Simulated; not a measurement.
# SnSb: the cost of one run

Computed with an electronic-structure code (DFT PBE+D3(BJ), scalar-relativistic, plane waves, PAW, unless a step's input says otherwise).

### 1 Starting point

The structure is cubic, space group Pm-3m (No. 221). Conventional cell: a = 3.803 Å, b = 3.803 Å, c = 3.803 Å, α = 90.00°, β = 90.00°, γ = 90.00°. Sn (site symmetry m-3m) has 8 Sb at 3.29 Å as nearest neighbours. Sb (site symmetry m-3m) is surrounded by 8 Sn at 3.29 Å.

Structure file:

```cif
data_structure
_symmetry_space_group_name_H-M 'Pm-3m'
_symmetry_Int_Tables_number 221
_cell_length_a 3.8033
_cell_length_b 3.8033
_cell_length_c 3.8033
_cell_angle_alpha 90.000
_cell_angle_beta 90.000
_cell_angle_gamma 90.000
_cell_volume 55.02
loop_
_atom_site_label
_atom_site_type_symbol
_atom_site_symmetry_multiplicity
_atom_site_Wyckoff_symbol
_atom_site_fract_x
_atom_site_fract_y
_atom_site_fract_z
_atom_site_occupancy
Sn1 Sn 1 b 0.50000 0.50000 0.50000 1
Sb1 Sb 1 a 0.00000 0.00000 0.00000 1
```

It goes back to an entry of the Materials Project, which need not be the stable form.

The cell is taken as given, not relaxed at this level.

### 2 Reference: the perfect supercell

Contents of input.yaml:

```yaml
crystal:
  lattice:
    - [0.0, 0.0, -7.606616]
    - [7.606616, 0.0, 0.0]
    - [0.0, -7.606616, 0.0]
  atoms:
    - { symbol: Sn, position: [0.25, 0.25, 0.25] }
    - { symbol: Sn, position: [0.75, 0.25, 0.25] }
    - { symbol: Sn, position: [0.25, 0.25, 0.75] }
    - { symbol: Sn, position: [0.75, 0.25, 0.75] }
    - { symbol: Sn, position: [0.25, 0.75, 0.25] }
    - { symbol: Sn, position: [0.75, 0.75, 0.25] }
    - { symbol: Sn, position: [0.25, 0.75, 0.75] }
    - { symbol: Sn, position: [0.75, 0.75, 0.75] }
    - { symbol: Sb, position: [0.5, 0.0, 0.5] }
    - { symbol: Sb, position: [0.0, 0.0, 0.5] }
    - { symbol: Sb, position: [0.5, 0.0, 0.0] }
    - { symbol: Sb, position: [0.0, 0.0, 0.0] }
    - { symbol: Sb, position: [0.5, 0.5, 0.5] }
    - { symbol: Sb, position: [0.0, 0.5, 0.5] }
    - { symbol: Sb, position: [0.5, 0.5, 0.0] }
    - { symbol: Sb, position: [0.0, 0.5, 0.0] }
  symmetry: { detect: false }
basis:
  ecutwfc: 420
kpoints:
  mp_grid: { grid: [2, 2, 2], shift: [0.5, 0.5, 0.5] }
hamiltonian:
  xc: pbe
  dispersion: d3bj
scf:
  occupations: { method: gaussian, width: 0.1 }
output:
  forces: true
  stress: true
  eigenvalues: true
```

On the command line:

```console
$ dft run input.yaml --threads 4 --pin off --max-ram 5120MiB --backend cpu --events-out ev --progress --plain --runs-dir out
```

What time and memory should one allow on 4 threads of an x86-64 CPU, shared host?

About 3.5 s, with a peak of 1.4 GiB.
